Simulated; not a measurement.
# In2P2N: the cost of one run

Program: an electronic-structure code. Level of theory: DFT PBE, scalar-relativistic, plane waves, PAW. These are calculated values, not measurements.

2 further runs of the same task are left out: 2 set aside as unsound or not needed.

## Step 1: Starting point

It takes space group Fm-3m (No. 225, cubic). Conventional cell: a = 5.710 Å, b = 5.710 Å, c = 5.710 Å, α = 90.00°, β = 90.00°, γ = 90.00°. Around In (site symmetry m-3m) lie 6 P at 2.85 Å. P (site symmetry m-3m) is surrounded by 6 In at 2.85 Å.

Structure file:

```xyz
2
Lattice="0.0000 2.8550 2.8550 2.8550 0.0000 2.8550 2.8550 2.8550 0.0000" Properties=species:S:1:pos:R:3 pbc="T T T"
In    0.0000    0.0000    0.0000
P     2.8550    2.8550    2.8550
```

Source of the structure: the Crystallography Open Database.

## Step 8: Setting up the map

Atoms count from 1 in the order of the input.

N is moved along a line over the surface and along the normal, above a rigid substrate.

- position of N5 along the diagonal of the surface cell, from above P4: 8 values from 0.00 to 4.85 Å, periodic
- height of N5 above the plane of P4: 7 values from 1.01 to 3.73 Å

Nothing else is relaxed. Points are written as (first, second).

(The set-up runs are not shown.)

## Step 9: Grid point (0.69 Å, 1.76 Å)

Input file input.yaml:

```yaml
crystal:
  lattice:
    - [3.9176518804, 0.0, 0.0]
    - [0.0, 3.9176518804, 0.0]
    - [0.0, 0.0, 19.7898755491]
  atoms:
    - { symbol: In, position: [0.5, 0.5, 0.2021235551] }
    - { symbol: P, position: [0.0, 0.0, 0.2021235551] }
    - { symbol: In, position: [0.0, 0.0, 0.3348781446] }
    - { symbol: P, position: [0.5, 0.5, 0.3430984461] }
    - { symbol: "N", position: [0.625, 0.625, 0.4320328103], spin: 3.0 }
basis:
  ecutwfc: 420
kpoints:
  mp_grid: { grid: [7, 7, 1] }
hamiltonian:
  xc: pbe
  pseudopotentials: { kind: paw, paw: { folder: soft_1 } }
scf:
  occupations: { method: gaussian, width: 0.1 }
output:
  forces: true
  eigenvalues: true
  populations: true
magnetization:
  spin_polarized: true
efield:
  axis: 3
  dipole_correction: true
  ramp_width: 0.04
```

Command:

```console
dft run input.yaml --threads 1 --pin off --max-ram 3072MiB --backend cpu --events-out ev --progress --plain --runs-dir out
```

Q: Estimate wall time and peak memory on 1 thread of Arm Neoverse V2, shared host.

About 43 s, with a peak of 0.54 GiB.
